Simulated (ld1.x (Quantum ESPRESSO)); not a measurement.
# Pseudopotential generation for astatine: TM, PBE

Task: generate the file, and judge it by its errors in other configurations, its logarithmic derivatives, its ghosts and its cutoff.

The numbers are computed with ld1.x (Quantum ESPRESSO) 7.5 (PBE, scalar-relativistic, spin-unpolarised reference atom).

### 1 Starting point

The settings as typed:

```
element                 : astatine (At, Z = 85)
type                    : norm-conserving Troullier–Martins (Kleinman–Bylander form)
frozen core             : [Xe] 4f14
valence charge          : 17
reference configuration : 5d10 6s2 6p4 (charge +1)
partial waves           : 6s (bound): rc 1.60 bohr; 5d (bound): rc 1.25 bohr; 6p (bound): rc 1.56 bohr
local potential         : the p channel
core correction         : a·sin(br)/r model core inside 0.90 bohr
```

The outer shells as boxes (Hund's rule for the drawing; the calculation is spin-unpolarised):

```
[Xe] core
4f [↑↓][↑↓][↑↓][↑↓][↑↓][↑↓][↑↓]
5d [↑↓][↑↓][↑↓][↑↓][↑↓]
6s [↑↓]
6p [↑↓][↑ ][↑ ]
```

The nodes and maxima of the atom's own shells, from an earlier all-electron run, set the scale for the radii.

All-electron outer shells of the reference configuration (PBE, scalar-relativistic, ld1.x):

```tsv
shell	level (eV)	outermost node (bohr)	outermost maximum (bohr)
5s	-195.53	0.43	0.74
5p	-125.83	0.46	0.82
5d	-48.58	0.49	0.97
6s	-27.87	0.93	1.70
6p	-14.47	1.07	2.13
```

### 2 The generation run

At.in reads:

```
 &input
   title='At', zed=85., rel=1, dft='PBE', iswitch=3,
   config='[Xe] 4f14 5d10 6s2 6p4',
   nld=3, rlderiv=1.75, eminld=-6.0, emaxld=5.0, deld=0.02
 /
 &inputp
   pseudotype=2, tm=.true., lloc=1,
   nlcc=.true., rcore=0.90,
   file_pseudopw='At.UPF', file_wfcaegen='ae.wfc', file_wfcncgen='nc.wfc', file_beta='beta', file_chi='chi'
 /
3
6S  1  0   2.00   0.00  1.60  1.60  0.0
5D  3  2  10.00   0.00  1.25  1.25  0.0
6P  2  1   4.00   0.00  1.56  1.56  0.0
 &test
   configts(1)='5d10 6s2 6p4'
 /
```

Run with:

```sh
$ ld1.x < At.in > At.out
```

What the program wrote to At.out (without the banner and most projector matrices):

```text
     Program LD1 v.7.5
     --------------------------- All-electron run ----------------------------

     At
     scalar relativistic calculation

     atomic number is 85.00
     dft =PBE   lsd =0 sic =0 latt =0  beta=0.20 tr2=1.0E-14
     Exchange-correlation= PBE
                           (   1   4   3   4   0   0   0)
     mesh =1285 r(mesh) = 100.21809 a.u. xmin = -7.00 dx = 0.01250
     1 Ry =  13.60569312 eV, c = 137.03599908

     n l     nl                  e(Ry)          e(Ha)          e(eV)
     1 0     1S 1( 2.00)     -7052.4819     -3526.2409    -95953.9039
     2 0     2S 1( 2.00)     -1279.0648      -639.5324    -17402.5629
     2 1     2P 1( 6.00)     -1087.5242      -543.7621    -14796.5211
     3 0     3S 1( 2.00)      -312.5785      -156.2893     -4252.8478
     3 1     3P 1( 6.00)      -258.2589      -129.1294     -3513.7908
     4 0     4S 1( 2.00)       -74.1300       -37.0650     -1008.5903
     4 1     4P 1( 6.00)       -56.3478       -28.1739      -766.6502
     3 2     3D 1(10.00)      -205.5032      -102.7516     -2796.0137
     5 0     5S 1( 2.00)       -14.3711        -7.1855      -195.5284
     5 1     5P 1( 6.00)        -9.2480        -4.6240      -125.8254
     4 2     4D 1(10.00)       -36.5818       -18.2909      -497.7201
     4 3     4F 1(14.00)       -14.9586        -7.4793      -203.5226
     5 2     5D 1(10.00)        -3.5708        -1.7854       -48.5837
     6 0     6S 1( 2.00)        -2.0482        -1.0241       -27.8668
     6 1     6P 1( 4.00)        -1.0633        -0.5317       -14.4672

     final scf error:  6.6E-15 reached in  26 iterations

     Etot =  -45735.090097 Ry,  -22867.545049 Ha, -622257.600817 eV

     Ekin =   52287.760831 Ry,   26143.880415 Ha,  711411.227950 eV
     Encl = -114582.342873 Ry,  -57291.171436 Ha,-1558972.194444 eV
     Eh   =   17381.207985 Ry,    8690.603992 Ha,  236483.381950 eV
     Exc  =    -821.716040 Ry,    -410.858020 Ha,  -11180.016274 eV

     normalization and overlap integrals

     s(1S/1S) =  1.000000  <r> =   0.0153  <r2> =    0.0003  r(max) =   0.0093
     s(2S/2S) =  1.000000  <r> =   0.0643  <r2> =    0.0049  r(max) =   0.0541
     s(2P/2P) =  1.000000  <r> =   0.0588  <r2> =    0.0042  r(max) =   0.0454
     s(3S/3S) =  1.000000  <r> =   0.1659  <r2> =    0.0315  r(max) =   0.1526
     s(3P/3P) =  1.000000  <r> =   0.1685  <r2> =    0.0329  r(max) =   0.1545
     s(4S/4S) =  1.000000  <r> =   0.3632  <r2> =    0.1488  r(max) =   0.3438
     s(4P/4P) =  1.000000  <r> =   0.3884  <r2> =    0.1713  r(max) =   0.3614
     s(3D/3D) =  1.000000  <r> =   0.1528  <r2> =    0.0273  r(max) =   0.1249
     s(5S/5S) =  1.000000  <r> =   0.7885  <r2> =    0.6955  r(max) =   0.7370
     s(5P/5P) =  1.000000  <r> =   0.8949  <r2> =    0.9008  r(max) =   0.8248
     s(4D/4D) =  1.000000  <r> =   0.4064  <r2> =    0.1903  r(max) =   0.3706
     s(4F/4F) =  1.000000  <r> =   0.4177  <r2> =    0.2071  r(max) =   0.3270
     s(5D/5D) =  1.000000  <r> =   1.1207  <r2> =    1.4413  r(max) =   0.9703
     s(6S/6S) =  1.000000  <r> =   1.9206  <r2> =    4.1427  r(max) =   1.7029
     s(6P/6P) =  1.000000  <r> =   2.4759  <r2> =    6.9490  r(max) =   2.1326

     ------------------------ End of All-electron run ------------------------

     --------------------- Generating NC pseudopotential ---------------------

      Generating local pot.: lloc=1, matching radius rcloc =   1.5600

      Computing core charge for nlcc:

       r > 0.90 : true rho core
       r < 0.90 : rho core = a sin(br)/r    a=  27.36  b=   2.80

      Integrated core pseudo-charge :  12.92

      Wfc   6S  rcut= 1.620  Using Troullier-Martins method

      Wfc   5D  rcut= 1.262  Using Troullier-Martins method

     ------------------- End of pseudopotential generation -------------------

     [... the all-electron block is printed once more ...]


     Computing logarithmic derivative in   1.75702
     Computing logarithmic derivative in   1.75702
     Computing the partial wave expansion
     R is outside the sphere for l=    0 j= 0.00
       no projector for channel:   1
     R is outside the sphere for l=    2 j= 0.00

     ---------------------- Testing the pseudopotential ----------------------

     At
     scalar relativistic calculation

     atomic number is 85.00   valence charge is 17.00
     dft =PBE   lsd =0 sic =0 latt =0  beta=0.20 tr2=1.0E-14
     mesh =1285 r(mesh) = 100.21809 xmin = -7.00 dx = 0.01250

     n l     nl             e AE (Ry)        e PS (Ry)    De AE-PS (Ry)
     3 2     5D   1(10.00)       -3.57084       -3.57088        0.00004
     1 0     6S   1( 2.00)       -2.04817       -2.04818        0.00001
     2 1     6P   1( 4.00)       -1.06332       -1.06330       -0.00002

     eps = 1.3E-15  iter = 17

     Etot =  -45735.090097 Ry,  -22867.545049 Ha, -622257.600817 eV
     Etotps =  -219.491280 Ry,    -109.745640 Ha,   -2986.330997 eV

     Ekin =      98.321800 Ry,      49.160900 Ha,    1337.736244 eV
     Encl =    -272.322183 Ry,    -136.161091 Ha,   -3705.132051 eV
     Ehrt =     151.746643 Ry,      75.873322 Ha,    2064.618259 eV
     Ecxc =     -53.022926 Ry,     -26.511463 Ha,    -721.413660 eV
     (Ecc =     -27.182229 Ry,     -13.591114 Ha,    -369.833061 eV)
     Epseu=    -144.214614 Ry,     -72.107307 Ha,   -1962.139789 eV

     ---------------------- End of pseudopotential test ----------------------
```

It took 1.8 s on 1 thread of Neoverse-V1, shared host. This counts the later configuration tests of the new file too.

All-electron and pseudo partial waves u(r) = r·R(r), from the program's wave files:

| r (bohr) | 6s AE | 6s PS |
| --- | --- | --- |
| 0.080 | -0.0607 | 0.0183 |
| 0.160 | -0.1147 | 0.0370 |
| 0.240 | 0.2378 | 0.0567 |
| 0.320 | 0.2665 | 0.0778 |
| 0.400 | 0.0361 | 0.1009 |
| 0.480 | -0.2279 | 0.1265 |
| 0.560 | -0.4002 | 0.1555 |
| 0.640 | -0.4503 | 0.1885 |
| 0.720 | -0.3963 | 0.2265 |
| 0.800 | -0.2713 | 0.2702 |
| 0.880 | -0.1079 | 0.3206 |
| 0.960 | 0.0679 | 0.3780 |
| 1.040 | 0.2384 | 0.4423 |
| 1.120 | 0.3926 | 0.5124 |
| 1.200 | 0.5248 | 0.5857 |
| 1.280 | 0.6326 | 0.6581 |
| 1.360 | 0.7167 | 0.7246 |
| 1.440 | 0.7783 | 0.7798 |
| 1.520 | 0.8202 | 0.8203 |
| 1.600 | 0.8448 | 0.8448 |
| 1.680 | 0.8547 | 0.8547 |
| 1.760 | 0.8524 | 0.8524 |
| 1.840 | 0.8405 | 0.8405 |
| 1.920 | 0.8206 | 0.8206 |
| 2.000 | 0.7948 | 0.7948 |
| 2.080 | 0.7644 | 0.7644 |

[end of part 1 of 2]
